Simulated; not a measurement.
# C2H4N2Si: molecular dynamics

The plan is to follow the molecule's vibrations and see whether its bonds hold. The start is relaxed first. Runs: 400 steps of 0.5 fs under a Langevin thermostat at 700 K; 400 steps of 1 fs under a Nosé-Hoover thermostat at 1000 K. SMILES of the start: N=C1N=C[SiH2]1.

Program: an electronic-structure code. Level of theory: RKS B3LYP-D4/STO-3G. These are calculated values, not measurements.

## 1. The structure to begin with

Bond lengths: N1–C2 1.234 Å, C2–N3 1.357 Å, N3–C4 1.270 Å, C2–Si5 1.776 Å, C4–Si5 1.854 Å, N1–H6 1.039 Å, C4–H7 1.079 Å, Si5–H8 1.453 Å, Si5–H9 1.536 Å. Angles: N1–C2–N3 123.8°, N1–C2–Si5 139.8°, N3–C2–Si5 96.3°, C2–N1–H6 109.9°, C2–N3–C4 100.2°, N3–C4–Si5 95.8°, N3–C4–H7 132.4°, Si5–C4–H7 131.4°, C2–Si5–C4 67.4°, C2–Si5–H8 118.7°, C2–Si5–H9 117.4°, C4–Si5–H8 116.0°, C4–Si5–H9 113.8°, H8–Si5–H9 114.9°.

Structure file:

```xyz
9

N    -0.1301    1.9711    0.5616
C    -0.0080    0.8117    0.1557
N     0.9065    0.4285   -0.7708
C     0.7267   -0.8283   -0.7579
Si   -0.6943   -0.8031    0.4327
H     0.5169    2.5978    0.0441
H     1.1601   -1.6314   -1.3345
H    -1.9997   -1.1121   -0.1258
H    -0.3897   -1.4806    1.7777
```

## 2. Relaxing the start

Input file input.yaml:

```yaml
crystal:
  periodic: [false, false, false]
  atoms:
    - { symbol: "N", position_ang: [-0.1301, 1.9711, 0.5616] }
    - { symbol: C, position_ang: [-0.008, 0.8117, 0.1557] }
    - { symbol: "N", position_ang: [0.9065, 0.4285, -0.7708] }
    - { symbol: C, position_ang: [0.7267, -0.8283, -0.7579] }
    - { symbol: Si, position_ang: [-0.6943, -0.8031, 0.4327] }
    - { symbol: H, position_ang: [0.5169, 2.5978, 0.0441] }
    - { symbol: H, position_ang: [1.1601, -1.6314, -1.3345] }
    - { symbol: H, position_ang: [-1.9997, -1.1121, -0.1258] }
    - { symbol: H, position_ang: [-0.3897, -1.4806, 1.7777] }
basis:
  gaussian: { orbitals: STO-3G }
hamiltonian:
  xc: b3lyp
  dispersion: d4
relax:
  f_tol: 0.02
  max_steps: 40
scf:
  lower_state_search: "off"
output:
  orbitals: {}
```

Launch:

```console
$ dft run input.yaml --threads 1 --pin off --max-ram 2048MiB --backend cpu --events-out ev --progress --plain --runs-dir out
```

The log of the run, shortened:

```text
Warning: RAYON_NUM_THREADS=1 ignored (pool sized by the plan → 1); use --threads N
[...]
Functional definition: B3LYP
[...]
479 factors; integrals over basis functions are off by at most 1.2e-5 eV
[...]
mean field -12836.33487291 eV, -471.7266057992 hartree, gradient 1.9e-6 eV, S^2 0.000000; 0 other end points of the search recorded, 0 dependent functions left out
[...]
reference -12836.33504523 eV, -471.7266121320 hartree; 22, 22 occupied and 11, 11 virtual orbitals, 479 factors
relax step   1: F+E_penalty+E_count = -12836.67641182 eV  Δ(F+E_penalty+E_count) = +0.000e0 eV  max|allowed force component| = 6.193e0 eV/Å  Δτ_max = 0.0000 Å  (14 SCF iters, accepted)
[...]
relax step   3: F+E_penalty+E_count = -12838.08133515 eV  Δ(F+E_penalty+E_count) = -7.279e-2 eV  max|allowed force component| = 1.464e0 eV/Å  Δτ_max = 0.1899 Å  (25 SCF iters, accepted)
[...]
relax step   5: F+E_penalty+E_count = -12838.22805396 eV  Δ(F+E_penalty+E_count) = -1.467e-1 eV  max|allowed force component| = 5.323e-1 eV/Å  Δτ_max = 0.0834 Å  (20 SCF iters, accepted)
[...]
relax step   7: F+E_penalty+E_count = -12838.24436832 eV  Δ(F+E_penalty+E_count) = -5.960e-3 eV  max|allowed force component| = 2.365e-1 eV/Å  Δτ_max = 0.0540 Å  (21 SCF iters, accepted)
[...]
relax step   8: F+E_penalty+E_count = -12838.24641155 eV  Δ(F+E_penalty+E_count) = -2.043e-3 eV  max|allowed force component| = 3.356e-2 eV/Å  Δτ_max = 0.0092 Å  (22 SCF iters, accepted)
[...]
relax step   9: F+E_penalty+E_count = -12838.24642151 eV  Δ(F+E_penalty+E_count) = -9.960e-6 eV  max|allowed force component| = 1.613e-2 eV/Å  Δτ_max = 0.0034 Å  (14 SCF iters, accepted)
Total energy: -12838.24659547 eV, -471.7968603074 hartree
Atom 0 at    -0.200578     2.097317     0.599590 Å, force    -0.008378    -0.001228    -0.016128 eV/Å
Atom 1 at    -0.004214     0.879447     0.181824 Å, force     0.015534     0.001535     0.014338 eV/Å
Atom 2 at     1.044129     0.367737    -0.846354 Å, force    -0.008691     0.007800    -0.008493 eV/Å
Atom 3 at     0.701486    -0.929576    -0.795613 Å, force     0.007792     0.001559     0.009143 eV/Å
Atom 4 at    -0.692150    -0.863970     0.451974 Å, force    -0.009252    -0.002316    -0.007964 eV/Å
Atom 5 at     0.515671     2.718118     0.083041 Å, force     0.003995    -0.004136     0.007839 eV/Å
Atom 6 at     1.234273    -1.675703    -1.410945 Å, force    -0.001437    -0.003106    -0.001481 eV/Å
Atom 7 at    -2.032606    -1.147938    -0.021823 Å, force    -0.002373    -0.000192     0.003250 eV/Å
Atom 8 at    -0.477611    -1.491832     1.741106 Å, force     0.002810     0.000083    -0.000505 eV/Å
Dipole moment:    -0.127517    -0.507295     0.013796 e Å
Checks for a lower state left out: stability, starts, cluster_reference, orbital_swaps, neighbouring_geometries, increment
```

Wall time 23 s (1 thread of Arm Neoverse N1, shared host); peak memory 0.11 GiB.

Step by step:

```csv
step,energy from step 1 (eV),largest force component (eV/Å)
1,0.0000,6.1934
2,-1.3321,2.3715
3,-1.4049,1.4644
4x,-1.1575,3.3055
5,-1.5516,0.5323
6,-1.5620,0.2252
7,-1.5680,0.2365
8,-1.5700,0.0336
9,-1.5700,0.0161
```

Step 1 is the start. 1 step was tried and not accepted (marked x).

After: Bond lengths: N1–C2 1.302 Å, C2–N3 1.555 Å, N3–C4 1.343 Å, C2–Si5 1.894 Å, C4–Si5 1.872 Å, N1–H6 1.079 Å, C4–H7 1.104 Å, Si5–H8 1.450 Å, Si5–H9 1.450 Å. Angles: N1–C2–N3 128.4°, N1–C2–Si5 139.5°, N3–C2–Si5 92.1°, C2–N1–H6 106.5°, C2–N3–C4 96.9°, N3–C4–Si5 100.4°, N3–C4–H7 120.6°, Si5–C4–H7 139.0°, C2–Si5–C4 70.5°, C2–Si5–H8 118.0°, C2–Si5–H9 118.2°, C4–Si5–H8 117.6°, C4–Si5–H9 117.9°, H8–Si5–H9 110.0°.

## 3. Run 1

400 steps of 0.5 fs under a Langevin thermostat at 700 K, from the relaxed start. H is given a mass of 3.016 u.

Input file input.yaml:

```yaml
crystal:
  periodic: [false, false, false]
  atoms:
    - { symbol: "N", position_ang: [-0.200578, 2.097317, 0.59959] }
    - { symbol: C, position_ang: [-0.004214, 0.879447, 0.181824] }
    - { symbol: "N", position_ang: [1.044129, 0.367737, -0.846354] }
    - { symbol: C, position_ang: [0.701486, -0.929576, -0.795613] }
    - { symbol: Si, position_ang: [-0.69215, -0.86397, 0.451974] }
    - { symbol: H, position_ang: [0.515671, 2.718118, 0.083041] }
    - { symbol: H, position_ang: [1.234273, -1.675703, -1.410945] }
    - { symbol: H, position_ang: [-2.032606, -1.147938, -0.021823] }
    - { symbol: H, position_ang: [-0.477611, -1.491832, 1.741106] }
basis:
  gaussian: { orbitals: STO-3G }
hamiltonian:
  xc: b3lyp
  dispersion: d4
md:
  timestep: 0.5
  n_steps: 400
  ensemble: nvt_langevin
  temperature: 700.0
  initial_velocities: maxwell_boltzmann
  seed: 391999
  friction: 0.05
  masses: [{ species: H, mass: 3.016 }]
scf:
  lower_state_search: "off"
```

Launch:

```console
$ dft run input.yaml --threads 1 --pin off --max-ram 2048MiB --backend cpu --events-out ev --progress --plain --runs-dir out
```

The log of the run, shortened:

```text
Warning: RAYON_NUM_THREADS=1 ignored (pool sized by the plan → 1); use --threads N
[...]
Functional definition: B3LYP
[...]
480 factors; integrals over basis functions are off by at most 1.0e-5 eV
[...]
mean field -12837.91349968 eV, -471.7846192629 hartree, gradient 2.3e-6 eV, S^2 0.000000; 0 other end points of the search recorded, 0 dependent functions left out
[...]
reference -12837.91367297 eV, -471.7846256311 hartree; 22, 22 occupied and 11, 11 virtual orbitals, 480 factors
md step     0: t =     0.00 fs  T =   622.2 K  F+E_penalty+E_count = -12838.24641637 eV  E_kin = 0.723856 eV  (14 SCF iters)
[...]
md step    23: t =    11.50 fs  T =   823.3 K  F+E_penalty+E_count = -12837.90321419 eV  E_kin = 0.957773 eV  (22 SCF iters)
[...]
md step    46: t =    23.00 fs  T =   590.9 K  F+E_penalty+E_count = -12837.57022203 eV  E_kin = 0.687401 eV  (21 SCF iters)
[...]
md step    69: t =    34.50 fs  T =   896.4 K  F+E_penalty+E_count = -12837.65209378 eV  E_kin = 1.042802 eV  (22 SCF iters, 3 dispersion substeps)
[...]
md step    90: t =    45.00 fs  T =   545.8 K  F+E_penalty+E_count = -12837.27125399 eV  E_kin = 0.634977 eV  (22 SCF iters, 3 dispersion substeps)
md step    91: t =    45.50 fs  T =   485.3 K  F+E_penalty+E_count = -12837.22725505 eV  E_kin = 0.564618 eV  (22 SCF iters, 3 dispersion substeps)
```

## 4. More of the same log: dynamics from the start

The log, continued, shortened:

```text
md step    92: t =    46.00 fs  T =   472.5 K  F+E_penalty+E_count = -12837.20338855 eV  E_kin = 0.549662 eV  (22 SCF iters, 3 dispersion substeps)
[...]
md step   119: t =    59.50 fs  T =   918.1 K  F+E_penalty+E_count = -12837.45273955 eV  E_kin = 1.068076 eV  (22 SCF iters, 3 dispersion substeps)
[...]
md step   146: t =    73.00 fs  T =  1030.6 K  F+E_penalty+E_count = -12837.76936062 eV  E_kin = 1.198901 eV  (21 SCF iters, 3 dispersion substeps)
[...]
md step   173: t =    86.50 fs  T =   658.8 K  F+E_penalty+E_count = -12837.65041987 eV  E_kin = 0.766459 eV  (21 SCF iters, 3 dispersion substeps)
[...]
md step   200: t =   100.00 fs  T =   653.2 K  F+E_penalty+E_count = -12837.50514913 eV  E_kin = 0.759933 eV  (22 SCF iters, 3 dispersion substeps)
md step   201: t =   100.50 fs  T =   634.6 K  F+E_penalty+E_count = -12837.53496417 eV  E_kin = 0.738297 eV  (22 SCF iters, 3 dispersion substeps)
```

## 5. The log goes on: dynamics from the start

The log, continued, shortened:

```text
md step   202: t =   101.00 fs  T =   630.5 K  F+E_penalty+E_count = -12837.56837710 eV  E_kin = 0.733483 eV  (22 SCF iters, 3 dispersion substeps)
[...]
md step   227: t =   113.50 fs  T =   485.7 K  F+E_penalty+E_count = -12837.85698756 eV  E_kin = 0.565047 eV  (22 SCF iters)
[...]
md step   252: t =   126.00 fs  T =   517.5 K  F+E_penalty+E_count = -12837.87523092 eV  E_kin = 0.602053 eV  (21 SCF iters)
[...]
md step   277: t =   138.50 fs  T =   659.8 K  F+E_penalty+E_count = -12837.57245518 eV  E_kin = 0.767619 eV  (22 SCF iters)
[...]
md step   399: t =   199.50 fs  T =   759.7 K  F+E_penalty+E_count = -12837.76321655 eV  E_kin = 0.883785 eV  (22 SCF iters, 3 dispersion substeps)
[...]
md step   400: t =   200.00 fs  T =   743.8 K  F+E_penalty+E_count = -12837.75634574 eV  E_kin = 0.865327 eV  (22 SCF iters, 3 dispersion substeps)
[...]
Atom 0 at    -0.567306     2.000358     0.506948 Å, force     0.531270     1.896486     0.464498 eV/Å
Atom 1 at    -0.220719     0.853585     0.073313 Å, force     1.640911    -1.637132    -1.210518 eV/Å
Atom 2 at     1.067207     0.576681    -0.919829 Å, force    -1.545937     0.316443     0.926979 eV/Å
Atom 3 at     0.754334    -0.708644    -1.063496 Å, force    -0.124664    -0.597948     0.134511 eV/Å
Atom 4 at    -0.606165    -0.963953     0.158228 Å, force     0.105175     0.322195     1.039891 eV/Å
Atom 5 at     0.289772     2.563288     0.144424 Å, force    -0.732115     0.926241     0.166089 eV/Å
Atom 6 at     1.247209    -1.388649    -1.735731 Å, force     0.969386    -0.490469    -0.773234 eV/Å
Atom 7 at    -1.919680    -1.369221    -0.252932 Å, force    -0.334148    -0.431995     0.087179 eV/Å
Atom 8 at    -0.134612    -1.392656     1.498618 Å, force    -0.509878    -0.303822    -0.835395 eV/Å
Dipole moment:    -0.080298    -0.614963    -0.016877 e Å
Checks for a lower state left out: stability, starts, cluster_reference, orbital_swaps, neighbouring_geometries, increment
```

It took 14 min on 1 thread of Arm Neoverse N1, shared host; peak memory 0.2 GiB.

## 6. Frames and traces

The trajectory, every 29 steps (energies from step 0):

| time (fs) | T (K) | potential energy change (meV/atom) |
| --- | --- | --- |
| 0.0 | 622 | 0.0 |
| 14.5 | 698 | 73.0 |
| 29.0 | 695 | 59.6 |
| 43.5 | 758 | 84.9 |
| 58.0 | 838 | 91.0 |
| 72.5 | 974 | 55.7 |
| 87.0 | 616 | 69.3 |
| 101.5 | 685 | 71.7 |
| 116.0 | 485 | 52.1 |
| 130.5 | 668 | 36.1 |
| 145.0 | 567 | 68.5 |
| 159.5 | 585 | 63.0 |
| 174.0 | 378 | 81.4 |
| 188.5 | 931 | 39.3 |
| 200.0 | 744 | 54.5 |

time (fs), T (K) and a bar:
```
      0.0        622 ##############
      8.5        336 
     17.5        605 #############
     26.0        711 ##################
     35.0        885 ##########################
     43.5        758 ####################
     52.0        970 ##############################
     61.0        856 #########################
     69.5        577 ###########
     78.5        926 ############################
     87.0        616 #############
     95.5        512 ########
    104.5        535 #########
    113.0        560 ###########
    121.5        596 ############
    130.5        668 ################
    139.0        687 #################
    148.0        880 ##########################
    156.5        758 ####################
    165.0        725 ##################
    174.0        378 ##
    182.5        650 ###############
    191.5        634 ##############
    200.0        744 ###################
```

## 7. Positions and forces

Positions (Å) and forces (eV/Å):

```xyz
9
time_fs=25.0 T=603 dE=0.5669
N    -0.438    2.015    0.589    2.476    1.066    0.214
C    -0.068    0.824    0.194    0.307    1.123   -0.423
N     1.138    0.398   -0.737    0.059    0.108    0.533
C     0.901   -0.924   -0.684   -1.789    0.721    0.609
Si   -0.638   -0.923    0.381   -1.222   -2.964   -0.621
H     0.482    2.684    0.390   -2.212   -1.159   -0.188
H     1.344   -1.663   -1.323    1.254   -0.609   -0.694
H    -1.851   -1.632   -0.176    0.821    1.256    0.080
H    -0.521   -1.654    1.621    0.304    0.456    0.491
9
time_fs=50.0 T=961 dE=0.5904
N    -0.411    2.026    0.500    0.187   -0.901   -0.969
C    -0.054    0.856    0.001   -0.996   -1.086    1.674
N     1.186    0.404   -0.795   -0.038   -0.513   -0.456
C     1.011   -0.930   -0.710    0.782   -0.556    0.039
Si   -0.568   -1.129    0.330   -0.851    1.736   -1.824
H     0.217    2.823    0.097    0.042   -0.664    0.137
H     1.765   -1.657   -1.168   -0.779    1.016    0.460
H    -1.747   -1.765   -0.488    1.620    0.959    1.401
H    -0.505   -1.637    1.708    0.034    0.007   -0.462
9
time_fs=75.0 T=1060 dE=0.5037
N    -0.427    1.966    0.506   -0.660   -3.234    0.319
C    -0.088    0.731    0.113   -1.144    2.774    0.480
N     1.026    0.437   -0.887    1.010    1.154   -0.131
C     0.978   -0.885   -0.791   -0.719   -0.076   -0.507
Si   -0.488   -1.049    0.240   -0.515   -1.940    2.435
H     0.274    2.462   -0.066    1.434    2.132   -0.985
H     1.586   -1.533   -1.363    1.462   -1.016   -1.129
H    -1.693   -1.619   -0.244   -0.718   -0.051   -0.611
H    -0.205   -1.750    1.482   -0.151    0.257    0.128
9
time_fs=100.0 T=653 dE=0.7413
N    -0.406    2.010    0.509   -0.288   -2.892    0.429
C    -0.150    0.744    0.107    1.549    3.119   -0.070
N     1.024    0.515   -0.922   -0.895   -0.709    0.456
C     0.981   -0.829   -0.989   -0.664    0.396    1.709
Si   -0.506   -1.138    0.302    2.448   -0.153   -0.090
H     0.360    2.639    0.076   -0.186   -0.363   -0.505
H     1.772   -1.332   -1.593   -0.503   -0.299    0.150
H    -1.647   -1.410   -0.451   -1.479   -0.596   -0.575
H    -0.442   -2.064    1.550    0.017    1.497   -1.504
9
time_fs=125.0 T=769 dE=0.3351
N    -0.467    1.869    0.545   -0.108    3.032   -0.483
C    -0.038    0.770    0.045    0.325   -0.042   -1.048
N     1.158    0.521   -0.970   -0.385    0.404    0.534
C     1.042   -0.800   -0.917    1.255   -2.627   -0.557
Si   -0.459   -1.062    0.142   -0.169   -0.627    1.464
H     0.025    2.773    0.044   -0.497   -2.074    1.108
H     1.780   -1.556   -1.346   -0.645    1.279   -0.058
H    -1.683   -1.565   -0.470    0.182    0.240   -0.080
H    -0.331   -1.726    1.473    0.044    0.416   -0.880
9
time_fs=150.0 T=716 dE=0.4914
N    -0.505    1.904    0.610    0.800   -0.804   -0.529
C    -0.114    0.834   -0.040    0.220   -1.230   -0.213
N     1.098    0.508   -1.085   -0.783    0.059    1.063
C     1.010   -0.845   -1.036   -0.736    1.372    0.552
Si   -0.513   -1.038    0.101   -0.084   -2.655   -0.663
H     0.220    2.631    0.313   -0.053    0.860   -0.165
H     1.759   -1.414   -1.620   -0.213   -0.202    0.081
H    -1.672   -1.754   -0.602    1.041    1.258    0.690
H    -0.273   -1.936    1.305   -0.192    1.342   -0.816
9
time_fs=175.0 T=409 dE=0.7413
N    -0.452    1.937    0.576   -1.402    2.622   -0.027
C    -0.129    0.843    0.012    0.099   -2.125   -0.795
N     1.015    0.519   -0.949    0.626   -0.085   -0.891
C     0.814   -0.806   -1.109   -0.030    1.633    0.193
Si   -0.612   -1.049   -0.010   -2.128   -1.420    2.494
H    -0.053    2.854    0.089    0.419   -1.592    0.796
H     1.471   -1.351   -1.756    0.786   -0.863   -0.762
H    -1.853   -1.900   -0.304    1.054    1.493   -0.468
H    -0.372   -1.659    1.314    0.576    0.337   -0.541
9
time_fs=200.0 T=744 dE=0.4901
N    -0.567    2.000    0.507    0.531    1.897    0.465
C    -0.221    0.854    0.073    1.641   -1.637   -1.210
N     1.067    0.577   -0.920   -1.546    0.316    0.927
C     0.754   -0.709   -1.063   -0.125   -0.598    0.135
Si   -0.606   -0.964    0.158    0.105    0.322    1.040
H     0.290    2.563    0.144   -0.732    0.926    0.166
H     1.247   -1.389   -1.736    0.969   -0.490   -0.773
H    -1.920   -1.369   -0.253   -0.334   -0.432    0.087
H    -0.135   -1.393    1.499   -0.510   -0.304   -0.835
```

On run 1: Against a set 700 K the second half averages 615 K with a spread of 123 K. The bonds all hold.

## 8. Run 2

400 steps of 1 fs under a Nosé-Hoover thermostat at 1000 K, from the relaxed start.

Changes to input.yaml since step 3:

```diff
@@ -18,10 +18,8 @@
 md:
-  timestep: 0.5
+  timestep: 1.0
   n_steps: 400
-  ensemble: nvt_langevin
-  temperature: 700.0
+  ensemble: nvt_nose_hoover
+  temperature: 1000.0
   initial_velocities: maxwell_boltzmann
-  seed: 391999
-  friction: 0.05
-  masses: [{ species: H, mass: 3.016 }]
+  seed: 149053
 scf:
```

Launch:

```console
$ dft run input.yaml --threads 1 --pin off --max-ram 2048MiB --backend cpu --events-out ev --progress --plain --runs-dir out
```

The log of the run, shortened:

```text
Warning: RAYON_NUM_THREADS=1 ignored (pool sized by the plan → 1); use --threads N
[...]
Functional definition: B3LYP
[...]
480 factors; integrals over basis functions are off by at most 1.0e-5 eV
[...]
mean field -12837.91349968 eV, -471.7846192629 hartree, gradient 2.3e-6 eV, S^2 0.000000; 0 other end points of the search recorded, 0 dependent functions left out
[...]
reference -12837.91367297 eV, -471.7846256311 hartree; 22, 22 occupied and 11, 11 virtual orbitals, 480 factors
md step     0: t =     0.00 fs  T =  1000.0 K  F+E_penalty+E_count = -12838.24641637 eV  E_kin = 0.904820 eV  conserved = -12837.34159638 eV  (14 SCF iters)
[...]
md step    17: t =    17.00 fs  T =   378.8 K  F+E_penalty+E_count = -12837.67094040 eV  E_kin = 0.342704 eV  conserved = -12837.33154043 eV  (20 SCF iters, 5 dispersion substeps)
[...]
md step    34: t =    34.00 fs  T =   315.6 K  F+E_penalty+E_count = -12837.59603731 eV  E_kin = 0.285583 eV  conserved = -12837.33544848 eV  (21 SCF iters, 5 dispersion substeps)
[...]
md step    51: t =    51.00 fs  T =   715.2 K  F+E_penalty+E_count = -12837.91606730 eV  E_kin = 0.647156 eV  conserved = -12837.33311260 eV  (22 SCF iters, 5 dispersion substeps)
[...]
md step    68: t =    68.00 fs  T =   497.0 K  F+E_penalty+E_count = -12837.67767506 eV  E_kin = 0.449693 eV  conserved = -12837.33486792 eV  (22 SCF iters, 5 dispersion substeps)
md step    69: t =    69.00 fs  T =   525.5 K  F+E_penalty+E_count = -12837.69758457 eV  E_kin = 0.475442 eV  conserved = -12837.33244630 eV  (21 SCF iters, 5 dispersion substeps)
```

## 9. More of the same log: dynamics from the start

Output, continued, shortened:

```text
md step    70: t =    70.00 fs  T =   581.1 K  F+E_penalty+E_count = -12837.74305360 eV  E_kin = 0.525752 eV  conserved = -12837.33135390 eV  (21 SCF iters, 5 dispersion substeps)
[...]
md step    92: t =    92.00 fs  T =   759.9 K  F+E_penalty+E_count = -12837.80931200 eV  E_kin = 0.687542 eV  conserved = -12837.33594115 eV  (21 SCF iters, 5 dispersion substeps)
[...]
md step   114: t =   114.00 fs  T =   486.2 K  F+E_penalty+E_count = -12837.44381397 eV  E_kin = 0.439944 eV  conserved = -12837.33022813 eV  (22 SCF iters, 5 dispersion substeps)
[...]
md step   136: t =   136.00 fs  T =   491.8 K  F+E_penalty+E_count = -12837.33857349 eV  E_kin = 0.444987 eV  conserved = -12837.33139929 eV  (21 SCF iters, 5 dispersion substeps)
[...]
md step   158: t =   158.00 fs  T =   475.4 K  F+E_penalty+E_count = -12837.22826292 eV  E_kin = 0.430196 eV  conserved = -12837.32958453 eV  (22 SCF iters, 5 dispersion substeps)
md step   159: t =   159.00 fs  T =   509.1 K  F+E_penalty+E_count = -12837.26129156 eV  E_kin = 0.460661 eV  conserved = -12837.33437367 eV  (22 SCF iters, 5 dispersion substeps)
md step   160: t =   160.00 fs  T =   492.3 K  F+E_penalty+E_count = -12837.24236801 eV  E_kin = 0.445427 eV  conserved = -12837.33294141 eV  (22 SCF iters, 5 dispersion substeps)
```

## 10. The log goes on: dynamics from the start

Output, continued, shortened:

```text
md step   161: t =   161.00 fs  T =   439.1 K  F+E_penalty+E_count = -12837.18723440 eV  E_kin = 0.397267 eV  conserved = -12837.32806253 eV  (21 SCF iters, 5 dispersion substeps)
[...]
md step   180: t =   180.00 fs  T =   692.7 K  F+E_penalty+E_count = -12837.35404400 eV  E_kin = 0.626754 eV  conserved = -12837.33088001 eV  (21 SCF iters, 5 dispersion substeps)
[...]
md step   199: t =   199.00 fs  T =   892.6 K  F+E_penalty+E_count = -12837.48469217 eV  E_kin = 0.807639 eV  conserved = -12837.33212876 eV  (21 SCF iters, 5 dispersion substeps)
[...]
md step   218: t =   218.00 fs  T =   909.8 K  F+E_penalty+E_count = -12837.45776452 eV  E_kin = 0.823188 eV  conserved = -12837.33292531 eV  (21 SCF iters, 5 dispersion substeps)
[...]
Atom 0 at    -0.199927     2.067375     0.481695 Å, force    -1.680836     4.438646     1.085082 eV/Å
Atom 1 at     0.074290     0.852191     0.404543 Å, force    -0.117640    -4.600356    -1.560851 eV/Å
Atom 2 at     0.992896     0.423824    -0.751383 Å, force     2.651985     3.490538     0.217780 eV/Å
Atom 3 at     0.677602    -0.807239    -0.829188 Å, force    -2.429923    -2.974173     0.210780 eV/Å
Atom 4 at    -0.688278    -0.903849     0.402653 Å, force    -0.920926    -0.678563     1.478365 eV/Å
Atom 5 at     0.369649     2.433884    -0.340085 Å, force     0.564423     1.184330     0.068857 eV/Å
Atom 6 at     1.239255    -1.562076    -1.305857 Å, force     0.955995    -1.198729    -1.863919 eV/Å
Atom 7 at    -2.206309    -0.861525     0.192236 Å, force     1.764337    -0.355027    -0.018753 eV/Å
Atom 8 at    -0.218695    -1.992782     1.284029 Å, force    -0.787414     0.693333     0.382659 eV/Å
Dipole moment:    -0.218051    -0.571261    -0.038965 e Å
Checks for a lower state left out: stability, starts, cluster_reference, orbital_swaps, neighbouring_geometries, increment
```

Run time: 14 min. Hardware: 1 thread of Arm Neoverse N1, shared host; peak memory 0.2 GiB.

(Continued in part 2 of 2.)
